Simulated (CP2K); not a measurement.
# PM3 run of SiNH2ClF2 (SMILES N[Si](F)(F)Cl)

What is the vertical singlet–triplet gap of SiNH2ClF2 at PM3? 

The results are computed with CP2K 2026.2.

**1. The molecule**

SiNH2ClF2 has 7 atoms, charge 0, and is taken as a singlet. As SMILES, `N[Si](F)(F)Cl`. The coordinates come from a GFN2-xTB relaxation. This is one conformer, not always the lowest.

Bond lengths: N1–Si2 1.700 Å, Si2–F3 1.593 Å, Si2–F4 1.593 Å, Si2–Cl5 1.989 Å, N1–H6 1.005 Å, N1–H7 1.005 Å. Angles: N1–Si2–F3 107.3°, N1–Si2–F4 107.1°, N1–Si2–Cl5 119.3°, F3–Si2–F4 104.2°, F3–Si2–Cl5 108.9°, F4–Si2–Cl5 109.1°, Si2–N1–H6 120.8°, Si2–N1–H7 120.9°, H6–N1–H7 111.4°.

**2. The energy at PM3**

job.inp reads:

```
&GLOBAL
 PROJECT_NAME job
 RUN_TYPE ENERGY
 PRINT_LEVEL MEDIUM
&END
&FORCE_EVAL
 METHOD QUICKSTEP
 &DFT
  CHARGE 0
  MULTIPLICITY 1
  &QS
   METHOD PM3
   EPS_DEFAULT 1.0E-10
   &SE
    &COULOMB
     CUTOFF [angstrom] 50
     RC_RANGE [angstrom] 0
    &END
    &EXCHANGE
     CUTOFF [angstrom] 50
     RC_RANGE [angstrom] 0
    &END
   &END
  &END
  &POISSON
   PERIODIC NONE
   POISSON_SOLVER ANALYTIC
  &END
  &SCF
   SCF_GUESS ATOMIC
   EPS_SCF 1.0E-06
   MAX_SCF 80
   &DIAGONALIZATION
    ALGORITHM STANDARD
   &END
   &MIXING
    METHOD DIRECT_P_MIXING
    ALPHA 0.4
   &END
  &END
  ! extra output
  &PRINT
   &MOMENTS
    PERIODIC F
    REFERENCE COM
    MAX_MOMENT 1
   &END
   &MO ON
    ENERGIES T
    OCCUPATION_NUMBERS T
    NDIGITS 6
    &EACH
     QS_SCF 0
    &END
    ADD_LAST NUMERIC
   &END
   &HIRSHFELD OFF
   &END
  &END
 &END
 ! atoms, cell and kinds
 &SUBSYS
  ! box in angstrom
  &CELL
   ABC [angstrom] 11.3 11.1 11.1
   PERIODIC NONE
  &END
  &COORD
   N     -0.703470     0.545710     0.646060
   Si     0.381010    -0.378900    -0.281440
   F      1.591680    -0.785230     0.670480
   F     -0.342260    -1.760230    -0.606320
   Cl     1.114930     0.381790    -1.966390
   H     -1.658510     0.663510     0.355300
   H     -0.383380     1.333350     1.182310
  &END
  &TOPOLOGY
   &CENTER_COORDINATES
   &END
  &END
 &END
&END
```

The run is started by

```console
$ OMP_NUM_THREADS=1 cp2k.psmp -i job.inp > job.out 2>&1
```

The program printed (excerpt; [...] marks lines left out):

```text
CP2K| version string:                                       CP2K version 2026.2
[...]
 GLOBAL| Method name                                                        CP2K
[...]
 GLOBAL| Run type                                                         ENERGY
[...]
                             - Atoms:                                          7
[...]
                             - Spherical basis functions:                     22
[...]
 Number of electrons:                                                         32
[...]
     1 P_Mix/Diag. 0.40E+00    0.0     0.77741570       -49.6430237325 -4.96E+01
[...]
    17 DIIS/Diag.  0.13E-06    0.0     0.00000014       -54.0058737790 -1.90E-12
  *** SCF run converged in    17 steps ***
  Core-core repulsion energy [eV]:                           2093.37351623263430
  Core Hamiltonian energy [eV]:                             -2465.56505227285197
  Two-electron integral energy [eV]:                        -2194.76605173619600
  Electronic energy [eV]:                                   -3562.94807814094975
  Total energy [eV]:                                        -1469.57456190831590
  Atomic reference energy [eV]:                              1458.79242954772849
  Heat of formation [kcal/mol]:                              -248.64189873104115
[...]
 SE_DIPOLE| Moment [Debye]          1.74475803      -1.54318110      -1.42152344
 SE_DIPOLE| Derivative [a.u.]       0.00000000       0.00000000       0.00000000
 ENERGY| Total FORCE_EVAL ( QS ) energy [hartree]            -54.005873778971271
[...]
```

It took 0.86 s on 1 thread of AMD EPYC 9R45 (Zen 5), shared host; peak memory 0.19 GiB.

**3. The triplet at the same level**

molecule.inp reads:

```
&GLOBAL
  PROJECT molecule
  RUN_TYPE ENERGY
  PRINT_LEVEL MEDIUM
&END GLOBAL

&FORCE_EVAL
  METHOD Quickstep
  &DFT
    CHARGE 0
    MULTIPLICITY 3
    UNRESTRICTED_KOHN_SHAM T
    # Quickstep
    &QS
      METHOD PM3
      EPS_DEFAULT 1.0E-10
      &SE
        &COULOMB
          CUTOFF [angstrom] 50
          RC_RANGE [angstrom] 0
        &END COULOMB
        &EXCHANGE
          CUTOFF [angstrom] 50
          RC_RANGE [angstrom] 0
        &END EXCHANGE
      &END SE
    &END QS
    &POISSON
      PERIODIC NONE
      POISSON_SOLVER ANALYTIC
    &END POISSON
    &SCF
      SCF_GUESS ATOMIC
      EPS_SCF 1.0E-06
      MAX_SCF 40
      &OT ON
        MINIMIZER DIIS
        PRECONDITIONER FULL_ALL
      &END OT
      &OUTER_SCF
        EPS_SCF 1.0E-06
        MAX_SCF 8
      &END OUTER_SCF
    &END SCF
    &PRINT
      &MOMENTS
        PERIODIC F
        REFERENCE COM
        MAX_MOMENT 1
      &END MOMENTS
      &MO_CUBES
        NLUMO 1
        NHOMO -1
        WRITE_CUBE F
      &END MO_CUBES
      &HIRSHFELD OFF
      &END HIRSHFELD
    &END PRINT
  &END DFT
  &SUBSYS
    # box in angstrom
    &CELL
      ABC [angstrom] 11.3 11.1 11.1
      PERIODIC NONE
    &END CELL
    &COORD
      N     -0.703470     0.545710     0.646060
      Si     0.381010    -0.378900    -0.281440
      F      1.591680    -0.785230     0.670480
      F     -0.342260    -1.760230    -0.606320
      Cl     1.114930     0.381790    -1.966390
      H     -1.658510     0.663510     0.355300
      H     -0.383380     1.333350     1.182310
    &END COORD
    &TOPOLOGY
      &CENTER_COORDINATES
      &END CENTER_COORDINATES
    &END TOPOLOGY
  &END SUBSYS
&END FORCE_EVAL
```

The run is started by

```console
$ OMP_NUM_THREADS=1 cp2k.psmp molecule.inp > molecule.out
```

The program printed (excerpt; [...] marks lines left out):

```text
CP2K| version string:                                       CP2K version 2026.2
[...]
 GLOBAL| Method name                                                        CP2K
[...]
 GLOBAL| Run type                                                         ENERGY
[...]
                             - Atoms:                                          7
[...]
                             - Spherical basis functions:                     22
[...]
 Number of electrons:                                                         17
[...]
     1 OT DIIS     0.15E+00    0.0     0.15433822       -50.1274769088 -5.01E+01
[...]
     8 OT DIIS     0.15E+00    0.0     0.00000071       -53.9152628159 -1.58E-09
  *** SCF run converged in     8 steps ***
  Core-core repulsion energy [eV]:                           2093.37351623263430
  Core Hamiltonian energy [eV]:                             -2452.69572296256956
  Two-electron integral energy [eV]:                        -2215.57341096348227
  Electronic energy [eV]:                                   -3560.48242844431024
  Total energy [eV]:                                        -1467.10891221167640
  Atomic reference energy [eV]:                              1458.79242954772849
  Heat of formation [kcal/mol]:                              -191.78266146003398
[...]
 SE_DIPOLE| Moment [Debye]          3.23815122      -2.23619793      -3.16085797
 SE_DIPOLE| Derivative [a.u.]       0.00000000       0.00000000       0.00000000
 *** WARNING in qs_scf_post_se.F:140 :: Printing of MO cube files not ***
 *** implemented for Semi-Empirical method.                           ***
 ENERGY| Total FORCE_EVAL ( QS ) energy [hartree]            -53.915262815940615
[...]
```

It took 1.4 s on 1 thread of AMD EPYC 9R45 (Zen 5), shared host; peak memory 0.19 GiB.

**4. Results**

Level: PM3.

```
                                        quantity            value
                           singlet: total energy     -54.00587 Eh
                          singlet: dipole moment           2.73 D
                            singlet: HOMO energy         -9.68 eV
                      singlet: heat of formation  -248.6 kcal/mol
                           triplet: total energy     -53.91526 Eh
                          triplet: dipole moment           5.05 D
                      triplet: heat of formation  -191.8 kcal/mol
vertical energy of the triplet above the singlet         2.466 eV
```

At this shape the triplet lies 2.47 eV (238 kJ/mol) above the singlet. Mulliken charges (singlet) run from -0.37 on Cl5 to +1.10 on Si2. Mulliken charges (triplet) run from -0.34 on Cl5 to +0.69 on Si2.
